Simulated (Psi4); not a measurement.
# MN15/cc-pVTZ (sweep point 3) run of CHAlFO+ (SMILES [O+]#[C][AlH][F])

What is the vertical ionisation energy of CHAlFO+ at MN15/cc-pVTZ (sweep point 3)? 

The results are computed with Psi4 1.11.

## Step 1: Starting point

CHAlFO+ has 5 atoms, charge +1, and is taken as a singlet. As SMILES, `[O+]#[C][AlH][F]`. The shape comes from GFN2-xTB, which is rough for such elements, and wasn't checked as a minimum.

Bond lengths: O1–C2 1.103 Å, C2–Al3 2.205 Å, Al3–F4 1.616 Å, Al3–H5 1.492 Å. Angles: O1–C2–Al3 171.0°, C2–Al3–F4 96.6°, C2–Al3–H5 117.4°, F4–Al3–H5 146.0°.

## Step 2: The energy at MN15/cc-pVTZ (sweep point 3)

Input file job.in:

```
memory 1.6 GB

molecule mol {
  1 1
  O      0.875470    -1.765280     1.316800
  C      0.590070    -0.886690     0.714870
  Al    -0.292060     0.719910    -0.510680
  F     -1.742320     0.033220    -0.702740
  H      0.568840     1.898850    -0.818240
  symmetry c1
}

set globals {
  basis                cc-pVTZ
  puream               true
  scf_type             pk
  dft_radial_points    99
  dft_spherical_points 590
}

E = energy('mn15')
```

On the command line:

```
$ psi4 job.in job.out -n 1
```

job.out (excerpt; [...] marks lines left out):

```text
[...]
  Running in c1 symmetry.
[...]
  Nuclear repulsion =  125.006586218126358
[...]
  Multiplicity = 1
[...]
  Nalpha       = 18
  Nbeta        = 18
[...]
    Number of basis functions: 138
[...]
   @RKS iter   1:  -455.62717667349227   -5.23202e-01   4.54360e-03 ADIIS/DIIS
[...]
   @RKS iter   8:  -455.75194427439146   -5.19366e-08   4.93823e-07 DIIS
[...]
    Orbital Energies [Eh]
    ---------------------
    Doubly Occupied:
       1A    -55.594172     2A    -24.478358     3A    -19.195799
       4A    -10.441242     5A     -4.353219     6A     -3.044942
       7A     -3.041226     8A     -3.033274     9A     -1.472289
      10A     -1.408364    11A     -0.876359    12A     -0.790958
      13A     -0.787581    14A     -0.783946    15A     -0.726391
      16A     -0.689031    17A     -0.685491    18A     -0.630100
[...]
  @RKS Final Energy:  -455.75194427439146
   => Energetics <=
    Nuclear Repulsion Energy =            125.0065862181263583
    One-Electron Energy =                -870.8170479762907235
    Two-Electron Energy =                 314.6133754846493389
    DFT Exchange-Correlation Energy =     -24.5548580008764432
    Empirical Dispersion Energy =           0.0000000000000000
    VV10 Nonlocal Energy =                  0.0000000000000000
    Total Energy =                       -455.7519442743914624
[...]
 Multipole Moments:
 ------------------------------------------------------------------------------------
     Multipole            Electronic (a.u.)      Nuclear  (a.u.)        Total (a.u.)
 ------------------------------------------------------------------------------------
 L = 1.  Multiply by 2.5417464519 to convert [e a0] to [Debye]
 Dipole X            :         -1.0309582            2.2126737            1.1817154
 Dipole Y            :         -0.1102863            0.8632822            0.7529960
 Dipole Z            :         -0.3498771            0.3966774            0.0468003
 Magnitude           :                                                    1.4020145
[...]
```

Run time: 36 s. Hardware: 1 thread of Intel Xeon Platinum 8488C (Sapphire Rapids), shared host; peak memory 1.2 GiB.

## Step 3: Doublet [CHAlFO]2+, same level

Input file calc.in:

```
memory 1600 MB

molecule molecule1 {
  2 2
  O      0.875470    -1.765280     1.316800
  C      0.590070    -0.886690     0.714870
  Al    -0.292060     0.719910    -0.510680
  F     -1.742320     0.033220    -0.702740
  H      0.568840     1.898850    -0.818240
  symmetry c1
}

set reference uks
set puream true
set scf_type pk
set dft_radial_points 99
set dft_spherical_points 590
set maxiter 150

e_tot = energy("mn15/cc-pVTZ")
```

On the command line:

```
$ psi4 -n 1 calc.in calc.out
```

calc.out (excerpt; [...] marks lines left out):

```text
[...]
  Running in c1 symmetry.
[...]
  Nuclear repulsion =  125.006586218126358
[...]
  Multiplicity = 2
[...]
  Nalpha       = 18
  Nbeta        = 17
[...]
    Number of basis functions: 138
[...]
   @UKS iter   1:  -454.87108120181267    2.32893e-01   4.70902e-03 DIIS/ADIIS
[...]
   @UKS iter  11:  -455.03701083107825   -6.52500e-08   3.77393e-07 DIIS
[...]
   @S^2 Observed:                7.629170711E-01
[...]
    Orbital Energies [Eh]
    ---------------------
    Alpha Occupied:
       1A    -55.923743     2A    -24.784796     3A    -19.404902
       4A    -10.667763     5A     -4.677660     6A     -3.368039
       7A     -3.364184     8A     -3.362067     9A     -1.699095
      10A     -1.672242    11A     -1.088988    12A     -1.043498
      13A     -1.001978    14A     -1.000905    15A     -0.984323
      16A     -0.980804    17A     -0.969452    18A     -0.959883
    Alpha Virtual:
      19A     -0.523732    20A     -0.487678    21A     -0.476861
      22A     -0.432155    23A     -0.422030    24A     -0.258940
      25A     -0.228394    26A     -0.223811    27A     -0.213583
[...]
  @UKS Final Energy:  -455.03701083107825
   => Energetics <=
    Nuclear Repulsion Energy =            125.0065862181263583
    One-Electron Energy =                -860.8552381040084356
    Two-Electron Energy =                 305.1438780449628325
    DFT Exchange-Correlation Energy =     -24.3322369901589930
    Empirical Dispersion Energy =           0.0000000000000000
    VV10 Nonlocal Energy =                  0.0000000000000000
    Total Energy =                       -455.0370108310782484
[...]
 Multipole Moments:
 ------------------------------------------------------------------------------------
     Multipole            Electronic (a.u.)      Nuclear  (a.u.)        Total (a.u.)
 ------------------------------------------------------------------------------------
 L = 1.  Multiply by 2.5417464519 to convert [e a0] to [Debye]
 Dipole X            :         -0.6588532            2.2126737            1.5538204
 Dipole Y            :          1.6979492            0.8632822            2.5612315
 Dipole Z            :         -1.1964329            0.3966774           -0.7997555
 Magnitude           :                                                    3.1006247
[...]
```

Wall time 60 s (1 thread of Intel Xeon Platinum 8488C (Sapphire Rapids), shared host); peak memory 1.2 GiB.

## Step 4: What came out

Level: MN15/cc-pVTZ (sweep point 3).

| quantity | value |
| --- | --- |
| singlet CHAlFO+: total energy | -455.75194 Eh |
| singlet CHAlFO+: HOMO energy | -17.15 eV |
| singlet CHAlFO+: LUMO energy | -8.03 eV |
| singlet CHAlFO+: HOMO–LUMO gap | 9.12 eV |
| doublet [CHAlFO]2+: total energy | -455.03701 Eh |
| doublet [CHAlFO]2+: HOMO energy (highest over α and β) | -25.17 eV |
| doublet [CHAlFO]2+: LUMO energy (lowest over α and β) | -21.55 eV |
| doublet [CHAlFO]2+: ⟨S²⟩ | 0.763 |
| vertical ionisation energy (to the doublet dication) | 19.454 eV |

What this shows: Removing an electron at fixed nuclei costs 19.45 eV (1877 kJ/mol). The negative HOMO energy of the first species, 17.15 eV, lies 2.31 eV below that difference.
